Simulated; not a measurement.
# KNa2Rh: what a guessed cell relaxes into, part 3 of 4

The task: take a trial cell of KNa2Rh to zero force and stress.

DFT PBE, scalar-relativistic, plane waves, PAW. The steps go on from the part before.

**4. Coarse relaxation, continued**

The end of the coarse run is made exact in the group found at a tolerance of 0.06 Å and reduced to its primitive cell.

File input.yaml:

```yaml
crystal:
  lattice:
    - [3.4632291381, 0.0, 0.0]
    - [0.0, 3.4632291381, 0.0]
    - [0.0, 0.0, 10.2370390937]
  atoms:
    - { symbol: K, position: [0.5, 0.5, 0.5] }
    - { symbol: Na, position: [0.0, 0.0, 0.8405127135] }
    - { symbol: Na, position: [0.0, 0.0, 0.1594872865] }
    - { symbol: Rh, position: [0.5, 0.5, 0.0] }
basis:
  ecutwfc: 420
kpoints:
  mp_grid: { grid: [6, 6, 2] }
hamiltonian:
  xc: pbe
scf:
  occupations: { method: gaussian, width: 0.1 }
  lower_state_search: "off"
output:
  forces: true
  stress: true
  eigenvalues: true
relax:
  adjacent_minimum: "off"
  f_tol: 0.04
  max_steps: 70
  cell: { stress_tol: 0.4 }
```

Launch:

```
$ dft run input.yaml --threads 1 --pin off --max-ram 2048MiB --backend cpu --events-out ev --progress --plain --runs-dir out
```

What it wrote:

```text
Warning: RAYON_NUM_THREADS=1 ignored (pool sized by the plan → 1); use --threads N
Engine: dft, x86_64-unknown-linux-gnu
Pseudopotentials: kind: paw
Pseudopotential: K, paw, valence charge 9, recommended cutoff 420 eV (normal), K.paw
Pseudopotential: Na, paw, valence charge 9, recommended cutoff 420 eV (normal), Na.paw
Pseudopotential: Rh, paw, valence charge 17, recommended cutoff 420 eV (normal), Rh.paw
Functional definition: PBE
  parameter kappa = 0.804
  parameter beta = 0.06672455060314922
  exchange = pbe_x(kappa = kappa, mu = beta*pi^2/3)
  correlation = pbe_c(beta = beta)
Crystal: 4 atoms, lattice volume = 122.783 Å³
Basis set: ecut = 420 eV, 2391 PW (Γ), exchange–correlation on 48×48×144 points (8 copies of the dense FFT grid, shifted against one another)
Bands: 27, of which v1, the nominal top of the filled ones, is band 22 counted from 1 (21 counted from 0)
Symmetry: 16 space group operations
Space group: P4/mmm (ITA 123), of the structure as read, at distance tolerance 5.0e-5 Å
k-points: 20 of 72
Non-local potential: K, projectors of the file, l = 0: 3, l = 1: 2, l = 2: 2
Non-local potential: Na, projectors of the file, l = 0: 3, l = 1: 2, l = 2: 1
Non-local potential: Rh, projectors of the file, l = 0: 3, l = 1: 2, l = 2: 2, l = 3: 1
PAW form: soft (Blöchl's): semilocal exchange-correlation on the pseudo side does not see the compensation charge
PAW one-centre angular grid: K, 110 points (default); XC on 64 Gauss nodes
PAW one-centre angular grid: Na, 110 points (default); XC on 64 Gauss nodes
PAW one-centre angular grid: Rh, 590 points (default); XC on 64 Gauss nodes
Initial density: superposition of atomic densities (neutral atoms: chi_scale 0, normalization atom), corrected by the library's trained network
Initial wavefunctions: pseudopotential atomic-orbital guess
Functional: x = pbe(κ = 0.804, μ = 0.2195149727645171), c = pbe(β = 0.06672455060314922)
SCF iter   1: F=—  HF=-10911.636833 eV  |F-HF|=—  |Δ(HF+E_count)|=         —  Δρ=1.10e-2  dr2=3.73e-1  ethr=1.77e-3  ⟨swp⟩=6.1  Hψ=2247  notcnv=0
preconditioner: auto → Kerker (q_TF=auto, 2.299 Å⁻¹)  [metal: Δε(μ)=0.073 eV  Ē_g=3.025 eV  σ=0.100 eV  W_gap=0.39  n_scr=26 (ndim 8)  ℏωp=11.6 eV  f_vac=0.000  D(μ)=4.05/eV (n_scr^D=26)]
SCF iter   2: F=—  HF=-10911.622619 eV  |F-HF|=—  |Δ(HF+E_count)|=   1.42e-2  Δρ=5.33e-3  dr2=1.16e-1  ethr=8.48e-4  ⟨swp⟩=1.0  Hψ=700  notcnv=0
SCF iter   3: F=—  HF=-10911.616099 eV  |F-HF|=—  |Δ(HF+E_count)|=   6.52e-3  Δρ=7.67e-4  dr2=3.99e-3  ethr=2.63e-4  ⟨swp⟩=1.0  Hψ=527  notcnv=0
SCF iter   4: F=—  HF=-10911.615835 eV  |F-HF|=—  |Δ(HF+E_count)|=   2.64e-4  Δρ=5.77e-4  dr2=2.81e-4  ethr=9.06e-6  ⟨swp⟩=1.0  Hψ=527  notcnv=0
SCF iter   5: F=—  HF=-10911.615808 eV  |F-HF|=—  |Δ(HF+E_count)|=   2.73e-5  Δρ=3.52e-4  dr2=9.31e-5  ethr=6.39e-7  ⟨swp⟩=2.0  Hψ=626  notcnv=0
SCF iter   6: F=—  HF=-10911.615820 eV  |F-HF|=—  |Δ(HF+E_count)|=   1.24e-5  Δρ=7.05e-5  dr2=1.17e-5  ethr=2.12e-7  ⟨swp⟩=1.2  Hψ=540  notcnv=0  defer=1
SCF iter   7: F=—  HF=-10911.615821 eV  |F-HF|=—  |Δ(HF+E_count)|=   1.23e-6  Δρ=2.07e-5  dr2=1.37e-6  ethr=2.67e-8  ⟨swp⟩=1.9  Hψ=665  notcnv=0  defer=1
SCF iter   8: F=—  HF=-10911.615821 eV  |F-HF|=—  |Δ(HF+E_count)|=   7.86e-8  Δρ=1.29e-5  dr2=4.01e-7  ethr=3.10e-9  ⟨swp⟩=1.8  Hψ=682  notcnv=0  defer=1
SCF iter   9: F=-10911.615821 eV  HF=-10911.615821 eV  |F-HF|=2.13e-8  |Δ(HF+E_count)|=   2.98e-8  Δρ=4.52e-6  dr2=3.14e-8  ethr=2.27e-10  ⟨swp⟩=4.5  Hψ=2098  notcnv=0
SCF 1 converged in 9 iterations: F = -10911.615821 eV  dr2 = 3.14e-8
relax step   1: F+E_penalty+E_count = -10911.61582141 eV  Δ(F+E_penalty+E_count) = +0.000e0 eV  max|allowed force component| = 1.947e-2 eV/Å  Δτ_max = 0.0000 Å  P = +0.336 GPa  Ω = 122.783 Å³  (9 SCF iters, dr2 threshold 1.00e-7 eV, accepted)
Crystal: 4 atoms, lattice volume = 123.828 Å³
Initial density: handed on by an earlier stage of this run
Initial wavefunctions: those handed on with the density
iter 1 solved again at ethr=1.61e-4 eV; its pass at ethr=3.10e-3 eV (dr2=7.07e-2 eV) is discarded
SCF iter   1: F=—  HF=-10911.625284 eV  |F-HF|=—  |Δ(HF+E_count)|=         —  Δρ=3.82e-3  dr2=7.36e-2  ethr=1.61e-4  ⟨swp⟩=1.1  Hψ=2505  notcnv=0
preconditioner: auto → Kerker (q_TF=auto, 2.296 Å⁻¹)  [metal: Δε(μ)=0.073 eV  Ē_g=2.938 eV  σ=0.100 eV  W_gap=0.38  n_scr=26 (ndim 8)  ℏωp=11.6 eV  f_vac=0.000  D(μ)=5.16/eV (n_scr^D=48)]
SCF iter   2: F=—  HF=-10911.622655 eV  |F-HF|=—  |Δ(HF+E_count)|=   2.63e-3  Δρ=1.61e-3  dr2=2.20e-2  ethr=1.61e-4  ⟨swp⟩=1.0  Hψ=540  notcnv=0
SCF iter   3: F=—  HF=-10911.621568 eV  |F-HF|=—  |Δ(HF+E_count)|=   1.09e-3  Δρ=3.93e-4  dr2=2.10e-3  ethr=4.99e-5  ⟨swp⟩=1.0  Hψ=540  notcnv=0
SCF iter   4: F=—  HF=-10911.621421 eV  |F-HF|=—  |Δ(HF+E_count)|=   1.46e-4  Δρ=1.43e-4  dr2=1.76e-4  ethr=4.77e-6  ⟨swp⟩=1.0  Hψ=540  notcnv=0
SCF iter   5: F=—  HF=-10911.621417 eV  |F-HF|=—  |Δ(HF+E_count)|=   4.77e-6  Δρ=7.61e-5  dr2=1.63e-5  ethr=4.01e-7  ⟨swp⟩=1.1  Hψ=541  notcnv=0
SCF iter   6: F=—  HF=-10911.621414 eV  |F-HF|=—  |Δ(HF+E_count)|=   2.98e-6  Δρ=3.16e-5  dr2=1.30e-6  ethr=3.70e-8  ⟨swp⟩=2.0  Hψ=621  notcnv=0
SCF iter   7: F=-10911.621413 eV  HF=-10911.621413 eV  |F-HF|=1.17e-8  |Δ(HF+E_count)|=   1.86e-7  Δρ=1.20e-5  dr2=1.05e-7  ethr=9.09e-10  ⟨swp⟩=5.2  Hψ=2023  notcnv=0
SCF 2 converged in 7 iterations: F = -10911.621413 eV  dr2 = 1.05e-7
relax step   2: F+E_penalty+E_count = -10911.62141343 eV  Δ(F+E_penalty+E_count) = -5.592e-3 eV  max|allowed force component| = 1.789e-3 eV/Å  Δτ_max = 0.0004 Å  P = +0.153 GPa  Ω = 123.828 Å³  energy of the carried Pulay correction = -8.095e-5 eV  (7 SCF iters, dr2 threshold 4.00e-7 eV, accepted)
Crystal: 4 atoms, lattice volume = 126.694 Å³
Basis set: ecut = 420 eV, 2477 PW (Γ), exchange–correlation on 48×48×144 points (8 copies of the dense FFT grid, shifted against one another)
iter 1 solved again at ethr=2.52e-3 eV; its pass at ethr=3.10e-3 eV (dr2=1.11e0 eV) is discarded
SCF iter   1: F=—  HF=-10911.703266 eV  |F-HF|=—  |Δ(HF+E_count)|=         —  Δρ=1.38e-2  dr2=1.11e0  ethr=2.52e-3  ⟨swp⟩=1.0  Hψ=2690  notcnv=0
preconditioner: auto → Kerker (q_TF=auto, 2.287 Å⁻¹)  [metal: Δε(μ)=0.041 eV  Ē_g=3.108 eV  σ=0.100 eV  W_gap=0.23  n_scr=26 (ndim 8)  ℏωp=11.4 eV  f_vac=0.000  D(μ)=3.65/eV (n_scr^D=26)]
SCF iter   2: F=—  HF=-10911.659978 eV  |F-HF|=—  |Δ(HF+E_count)|=   4.33e-2  Δρ=6.08e-3  dr2=3.57e-1  ethr=2.52e-3  ⟨swp⟩=1.0  Hψ=540  notcnv=0
SCF iter   3: F=—  HF=-10911.637890 eV  |F-HF|=—  |Δ(HF+E_count)|=   2.21e-2  Δρ=1.26e-3  dr2=3.38e-2  ethr=8.12e-4  ⟨swp⟩=1.0  Hψ=548  notcnv=0
SCF iter   4: F=—  HF=-10911.634307 eV  |F-HF|=—  |Δ(HF+E_count)|=   3.58e-3  Δρ=8.48e-4  dr2=1.54e-3  ethr=7.69e-5  ⟨swp⟩=1.0  Hψ=572  notcnv=0
SCF iter   5: F=—  HF=-10911.634077 eV  |F-HF|=—  |Δ(HF+E_count)|=   2.30e-4  Δρ=8.90e-4  dr2=5.99e-4  ethr=3.49e-6  ⟨swp⟩=2.0  Hψ=603  notcnv=0
SCF iter   6: F=—  HF=-10911.633989 eV  |F-HF|=—  |Δ(HF+E_count)|=   8.80e-5  Δρ=1.38e-4  dr2=5.93e-5  ethr=1.36e-6  ⟨swp⟩=1.0  Hψ=548  notcnv=0
SCF iter   7: F=—  HF=-10911.633998 eV  |F-HF|=—  |Δ(HF+E_count)|=   9.57e-6  Δρ=8.41e-5  dr2=1.13e-5  ethr=1.35e-7  ⟨swp⟩=1.8  Hψ=601  notcnv=0
SCF iter   8: F=—  HF=-10911.633998 eV  |F-HF|=—  |Δ(HF+E_count)|=   5.42e-7  Δρ=1.93e-5  dr2=7.93e-7  ethr=2.57e-8  ⟨swp⟩=1.4  Hψ=552  notcnv=0
SCF iter   9: F=—  HF=-10911.633996 eV  |F-HF|=—  |Δ(HF+E_count)|=   2.12e-6  Δρ=6.53e-6  dr2=6.94e-8  ethr=1.80e-9  ⟨swp⟩=2.0  Hψ=624  notcnv=0
SCF iter  10: F=—  HF=-10911.633996 eV  |F-HF|=—  |Δ(HF+E_count)|=   1.00e-8  Δρ=2.74e-6  dr2=1.40e-8  ethr=1.58e-10  ⟨swp⟩=2.5  Hψ=854  notcnv=0
SCF iter  11: F=-10911.633996 eV  HF=-10911.633996 eV  |F-HF|=5.17e-10  |Δ(HF+E_count)|=  4.29e-10  Δρ=8.67e-7  dr2=1.15e-9  ethr=5.82e-12  ⟨swp⟩=2.0  Hψ=2033  notcnv=0
SCF 3 converged in 11 iterations: F = -10911.633996 eV  dr2 = 1.15e-9
relax step   3: F+E_penalty+E_count = -10911.63399581 eV  Δ(F+E_penalty+E_count) = -1.258e-2 eV  max|allowed force component| = 1.532e-2 eV/Å  Δτ_max = 0.0243 Å  P = -0.251 GPa  Ω = 126.694 Å³  energy of the carried Pulay correction = -3.198e-4 eV  (11 SCF iters, accepted)
Crystal: 4 atoms, lattice volume = 125.939 Å³
Basis set: ecut = 420 eV, 2433 PW (Γ), exchange–correlation on 48×48×144 points (8 copies of the dense FFT grid, shifted against one another)
iter 1 solved again at ethr=2.06e-5 eV; its pass at ethr=3.10e-3 eV (dr2=9.08e-3 eV) is discarded
SCF iter   1: F=—  HF=-10911.641683 eV  |F-HF|=—  |Δ(HF+E_count)|=         —  Δρ=2.39e-3  dr2=8.69e-3  ethr=2.06e-5  ⟨swp⟩=2.2  Hψ=2846  notcnv=0
preconditioner: auto → Kerker (q_TF=auto, 2.290 Å⁻¹)  [metal: Δε(μ)=0.048 eV  Ē_g=2.915 eV  σ=0.100 eV  W_gap=0.26  n_scr=26 (ndim 8)  ℏωp=11.5 eV  f_vac=0.000  D(μ)=5.90/eV (n_scr^D=56)]
SCF iter   2: F=—  HF=-10911.640817 eV  |F-HF|=—  |Δ(HF+E_count)|=   8.65e-4  Δρ=9.68e-4  dr2=4.67e-3  ethr=1.97e-5  ⟨swp⟩=1.0  Hψ=540  notcnv=0
SCF iter   3: F=—  HF=-10911.640397 eV  |F-HF|=—  |Δ(HF+E_count)|=   4.20e-4  Δρ=4.18e-4  dr2=2.40e-3  ethr=1.06e-5  ⟨swp⟩=1.0  Hψ=540  notcnv=0
SCF iter   4: F=—  HF=-10911.640006 eV  |F-HF|=—  |Δ(HF+E_count)|=   3.91e-4  Δρ=2.16e-4  dr2=1.79e-4  ethr=5.45e-6  ⟨swp⟩=1.0  Hψ=540  notcnv=0
SCF iter   5: F=—  HF=-10911.639991 eV  |F-HF|=—  |Δ(HF+E_count)|=   1.56e-5  Δρ=5.55e-5  dr2=1.01e-5  ethr=4.07e-7  ⟨swp⟩=1.6  Hψ=557  notcnv=0
SCF iter   6: F=—  HF=-10911.639990 eV  |F-HF|=—  |Δ(HF+E_count)|=   1.38e-6  Δρ=2.45e-5  dr2=2.73e-6  ethr=2.31e-8  ⟨swp⟩=2.0  Hψ=652  notcnv=0
SCF iter   7: F=-10911.639989 eV  HF=-10911.639989 eV  |F-HF|=4.68e-8  |Δ(HF+E_count)|=   2.24e-7  Δρ=9.32e-6  dr2=1.12e-7  ethr=9.09e-10  ⟨swp⟩=3.5  Hψ=1874  notcnv=0
SCF 4 converged in 7 iterations: F = -10911.639989 eV  dr2 = 1.12e-7
relax step   4: F+E_penalty+E_count = -10911.63998929 eV  Δ(F+E_penalty+E_count) = -5.993e-3 eV  max|allowed force component| = 1.279e-2 eV/Å  Δτ_max = 0.0202 Å  P = -0.364 GPa  Ω = 125.939 Å³  energy of the carried Pulay correction = -2.991e-4 eV  (7 SCF iters, dr2 threshold 4.00e-7 eV, accepted)
Crystal: 4 atoms, lattice volume = 122.348 Å³
Basis set: ecut = 420 eV, 2407 PW (Γ), exchange–correlation on 48×48×144 points (8 copies of the dense FFT grid, shifted against one another)
iter 1 solved again at ethr=1.53e-4 eV; its pass at ethr=3.10e-3 eV (dr2=6.73e-2 eV) is discarded
SCF iter   1: F=—  HF=-10911.652041 eV  |F-HF|=—  |Δ(HF+E_count)|=         —  Δρ=6.48e-3  dr2=6.47e-2  ethr=1.53e-4  ⟨swp⟩=1.0  Hψ=2711  notcnv=0
preconditioner: auto → Kerker (q_TF=auto, 2.301 Å⁻¹)  [metal: Δε(μ)=0.023 eV  Ē_g=2.959 eV  σ=0.100 eV  W_gap=0.13  n_scr=26 (ndim 8)  ℏωp=11.6 eV  f_vac=0.000  D(μ)=7.09/eV (n_scr^D=64)]
SCF iter   2: F=—  HF=-10911.647125 eV  |F-HF|=—  |Δ(HF+E_count)|=   4.92e-3  Δρ=2.53e-3  dr2=1.31e-2  ethr=1.47e-4  ⟨swp⟩=1.0  Hψ=540  notcnv=0
SCF iter   3: F=—  HF=-10911.645902 eV  |F-HF|=—  |Δ(HF+E_count)|=   1.22e-3  Δρ=6.86e-4  dr2=2.13e-3  ethr=2.97e-5  ⟨swp⟩=1.1  Hψ=544  notcnv=0
SCF iter   4: F=—  HF=-10911.645623 eV  |F-HF|=—  |Δ(HF+E_count)|=   2.79e-4  Δρ=3.11e-4  dr2=9.78e-4  ethr=4.85e-6  ⟨swp⟩=1.0  Hψ=540  notcnv=0
SCF iter   5: F=—  HF=-10911.645430 eV  |F-HF|=—  |Δ(HF+E_count)|=   1.94e-4  Δρ=1.15e-4  dr2=1.23e-4  ethr=2.22e-6  ⟨swp⟩=1.6  Hψ=564  notcnv=0
SCF iter   6: F=—  HF=-10911.645436 eV  |F-HF|=—  |Δ(HF+E_count)|=   6.36e-6  Δρ=4.30e-5  dr2=3.73e-6  ethr=2.79e-7  ⟨swp⟩=1.1  Hψ=541  notcnv=0
SCF iter   7: F=—  HF=-10911.645437 eV  |F-HF|=—  |Δ(HF+E_count)|=   5.87e-7  Δρ=2.28e-5  dr2=1.42e-6  ethr=8.47e-9  ⟨swp⟩=2.1  Hψ=765  notcnv=0
SCF iter   8: F=—  HF=-10911.645436 eV  |F-HF|=—  |Δ(HF+E_count)|=   8.64e-8  Δρ=1.43e-5  dr2=6.33e-7  ethr=3.22e-9  ⟨swp⟩=2.1  Hψ=776  notcnv=0
SCF iter   9: F=-10911.645436 eV  HF=-10911.645436 eV  |F-HF|=6.44e-9  |Δ(HF+E_count)|=   6.31e-8  Δρ=3.36e-6  dr2=1.42e-8  ethr=9.09e-10  ⟨swp⟩=4.3  Hψ=1651  notcnv=0
SCF 5 converged in 9 iterations: F = -10911.645436 eV  dr2 = 1.42e-8
relax step   5: F+E_penalty+E_count = -10911.64543642 eV  Δ(F+E_penalty+E_count) = -5.447e-3 eV  max|allowed force component| = 2.617e-3 eV/Å  Δτ_max = 0.0279 Å  P = -0.195 GPa  Ω = 122.348 Å³  energy of the carried Pulay correction = -1.015e-4 eV  (9 SCF iters, dr2 threshold 4.00e-7 eV, accepted)
Basis set: ecut = 420 eV, 2407 PW (Γ), exchange–correlation on 50×50×128 points (8 copies of the dense FFT grid, shifted against one another)
Initial wavefunctions: pseudopotential atomic-orbital guess (no wavefunctions were taken with the density)
iter 1 solved again at ethr=7.84e-7 eV; its pass at ethr=3.10e-3 eV (dr2=3.45e-4 eV) is discarded
SCF iter   1: F=—  HF=-10911.641592 eV  |F-HF|=—  |Δ(HF+E_count)|=         —  Δρ=5.60e-4  dr2=1.82e-5  ethr=7.84e-7  ⟨swp⟩=3.0  Hψ=3473  notcnv=0
preconditioner: auto → Kerker (q_TF=auto, 2.301 Å⁻¹)  [metal: Δε(μ)=0.002 eV  Ē_g=2.982 eV  σ=0.100 eV  W_gap=0.01  n_scr=26 (ndim 8)  ℏωp=11.6 eV  f_vac=0.000  D(μ)=6.37/eV (n_scr^D=56)]
SCF iter   2: F=—  HF=-10911.644545 eV  |F-HF|=—  |Δ(HF+E_count)|=   2.95e-3  Δρ=2.81e-4  dr2=3.85e-6  ethr=4.13e-8  ⟨swp⟩=2.3  Hψ=740  notcnv=0
SCF iter   3: F=—  HF=-10911.645336 eV  |F-HF|=—  |Δ(HF+E_count)|=   7.91e-4  Δρ=1.06e-4  dr2=1.33e-6  ethr=8.74e-9  ⟨swp⟩=2.0  Hψ=641  notcnv=0
SCF iter   4: F=—  HF=-10911.645461 eV  |F-HF|=—  |Δ(HF+E_count)|=   1.25e-4  Δρ=5.22e-6  dr2=2.45e-8  ethr=3.03e-9  ⟨swp⟩=2.0  Hψ=657  notcnv=0
SCF iter   5: F=—  HF=-10911.645461 eV  |F-HF|=—  |Δ(HF+E_count)|=   5.29e-9  Δρ=1.71e-6  dr2=7.48e-9  ethr=5.57e-11  ⟨swp⟩=2.0  Hψ=830  notcnv=0
SCF iter   6: F=-10911.645461 eV  HF=-10911.645461 eV  |F-HF|=2.33e-10  |Δ(HF+E_count)|=   1.09e-9  Δρ=6.13e-7  dr2=9.11e-10  ethr=5.82e-12  ⟨swp⟩=4.0  Hψ=1604  notcnv=0
SCF 6 converged in 6 iterations: F = -10911.645461 eV  dr2 = 9.11e-10
relax step   6: F+E_penalty+E_count = -10911.64546099 eV  Δ(F+E_penalty+E_count) = -2.457e-5 eV  max|allowed force component| = 2.566e-3 eV/Å  Δτ_max = 0.0000 Å  P = -0.188 GPa  Ω = 122.348 Å³  stress off target by 2.41e-1 GPa  SCF on the basis re-selected at this cell (its energy is not comparable with the rows above)  (6 SCF iters)
basis re-selected at this cell: Δ(F+E_penalty+E_count) = -2.457e-5 eV, ΔP = +0.007 GPa vs the last step (what re-selecting the basis moved, of the pressure what is left beyond the Pulay correction that the steps carried, after the strain that the cell walked since its last selection, with what the two solves' SCF thresholds leave and, on support functions, any second-order correction that the steps lacked; it is no measure of the basis error at this ecutwfc). The dense FFT grid was sized anew with the basis: this SCF ran on 25×25×64 points, the steps before it on 24×24×72, so part of this shift can come from that change (see relax.cell in the input reference). This SCF's stress stands 2.41e-1 GPa from its target on what of the cell is left free (relax.cell.stress_tol is 4.00e-1 GPa) and its largest allowed force component is 2.57e-3 eV/Å (relax.f_tol is 4.00e-2 eV/Å): within both
SCF converged after 6 iterations
Free energy (F): -10911.645461 eV
Harris-Foulkes:  -10911.645461 eV  (|F-HF|=2.33e-10)
Internal energy: -10911.613534 eV  (E = F + TS)
E sigma→0 (E₀):  -10911.629497 eV
Entropy (-TS):   -0.031927 eV (-7.982 meV/atom)
Fermi energy:    4.662980 eV
--- Per-component energies (eV) ---
  E_band       = -870.014186
  E_kinetic    = 1069.873131
  E_local      = -7564.922798  (includes V_loc(G=0)·N_el)
  E_nonlocal   = 604.948080
  E_hartree    = 2971.710003
  E_xc         = -431.638635
  E_vxc        = -538.899715  (∫ρ·V_xc dr)
  E_paw        = -4898.083596  (= ΣΔE_a)
  E_vpaw       = -384.433547  (= ΣTr[D̂ρ^β])
  E_aug_tail   = 0.000795  (compensation charges beyond the density's cutoff)
  E_ewald      = -2663.500514
  E_smearing   = -0.031927  (= −TS)
  E_closure    = 0.000000  (closes the sum)
  Σ components = -10911.645461   (vs F -10911.645461, Δ=0.00e0)
--- Forces (eV/Å), atoms counted from 1 ---
  atom   1  K      0.00000000    -0.00000000    -0.00000000
  atom   2  Na     0.00000000     0.00000000    -0.00256631
  atom   3  Na    -0.00000000     0.00000000     0.00256631
  atom   4  Rh    -0.00000000    -0.00000000    -0.00000000
  max |Σ_I F_I| component: 1.77e-28 eV/Å
--- Stress (GPa, compression-positive) ---
       -0.241298      -0.000000      -0.000000
       -0.000000      -0.241298       0.000000
       -0.000000       0.000000      -0.081870
  P = ⅓ Tr σ = -0.1882 GPa (-1.882 kbar)
--- Band table (eV; the first three rows and the last of 20) ---
  k-point 0: bands = ["-71.7941", "-46.9390", "-46.9326", "-39.7617", "-39.7617", "-39.6926", "-27.4925", "-18.9469", "-18.8612", "-18.8395", "-18.8395", "-18.8305", "-18.8305", "-10.9344", "-10.8467", "-10.8467", "1.3382", "2.9771", "3.5522", "3.7788", "4.2591", "4.5528", "4.5528", "4.7030", "7.8497", "8.0144", "8.8096"]
  k-point 1: bands = ["-71.7941", "-46.9390", "-46.9326", "-39.7617", "-39.7617", "-39.6926", "-27.4925", "-18.9469", "-18.8611", "-18.8395", "-18.8395", "-18.8305", "-18.8305", "-10.9344", "-10.8467", "-10.8467", "1.5359", "2.3717", "3.5524", "3.7315", "4.5532", "4.5532", "4.7030", "5.5461", "6.3222", "7.8460", "9.8373"]
  k-point 2: bands = ["-71.7940", "-46.9388", "-46.9324", "-39.7645", "-39.7615", "-39.6924", "-27.4846", "-18.9458", "-18.8607", "-18.8465", "-18.8392", "-18.8365", "-18.8298", "-10.9426", "-10.9224", "-10.8384", "1.6879", "3.2829", "3.6860", "3.7938", "4.3944", "4.5605", "4.5902", "4.6624", "7.8757", "8.2222", "8.5783"]
  k-point 19: bands = ["-71.7933", "-46.9373", "-46.9308", "-39.7723", "-39.7723", "-39.6910", "-27.4301", "-18.9405", "-18.8627", "-18.8627", "-18.8571", "-18.8529", "-18.8529", "-11.1589", "-11.1589", "-10.8434", "3.3855", "3.9541", "3.9541", "4.4241", "5.1368", "5.5757", "6.7903", "6.7903", "7.6858", "8.0676", "8.4477"]
--- Relaxed structure (5 steps of the walk, 5 accepted, 1 SCFs on fresh bases) ---
  F+E_penalty+E_count = -10911.64546099 eV   max|allowed force component| = 2.566e-3 eV/Å   (the final SCF, on the basis selected at the relaxed cell)
  cell:  # Å, volume = 122.3481 Å³
    - [3.657586299919228, 2.6839397945778346e-34, 0.0]
    - [2.6839397945778346e-34, 3.657586299919228, 0.0]
    - [0.0, 0.0, 9.14551555403581]
  atoms:
    - { symbol: K, position: [0.49999999999999994, 0.49999999999999994, 0.5] }
    - { symbol: Na, position: [4.34459491143575e-37, -5.9738180032241564e-36, 0.8381425055371902] }
    - { symbol: Na, position: [-1.5206082190025126e-35, -7.277196476654881e-36, 0.16185749446280995] }
    - { symbol: Rh, position: [0.49999999999999994, 0.49999999999999994, 0.0] }
```

Run time: 24 s. Hardware: 1 thread of Intel Xeon Platinum 8259CL at 2.50GHz (Skylake/Cascade Lake), shared host; peak memory 0.46 GiB.

Relaxation path:

```
step  energy from step 1 (eV/cell)  largest force component (eV/Å)  pressure (GPa)  volume (Å³)
   1                        0.0000                          0.0195            0.34       122.78
   2                       -0.0056                          0.0018            0.15       123.83
   3                       -0.0182                          0.0153           -0.25       126.69
   4                       -0.0242                          0.0128           -0.36       125.94
   5                       -0.0296                          0.0026           -0.20       122.35
   6                       -0.0296                          0.0026           -0.19       122.35
```

Step 1 is the start. Step 6 repeats the geometry before it on a plane-wave basis chosen anew for that cell, so its energy need not be comparable with the rows above.

|  | before | after | change |
| --- | --- | --- | --- |
| a (Å) | 3.463 | 3.658 | +5.6 % |
| b (Å) | 3.463 | 3.658 | +5.6 % |
| c (Å) | 10.237 | 9.146 | -10.7 % |
| volume (Å³/atom) | 30.70 | 30.59 | -0.4 % |
| shortest distance (Å) | 2.943 | 2.961 | +0.6 % |
| space group (0.01 Å) | P4/mmm | P4/mmm | same |

The run keeps the 16 symmetry operations of the start, so it could not have lowered the symmetry.

[end of part 3 of 4]
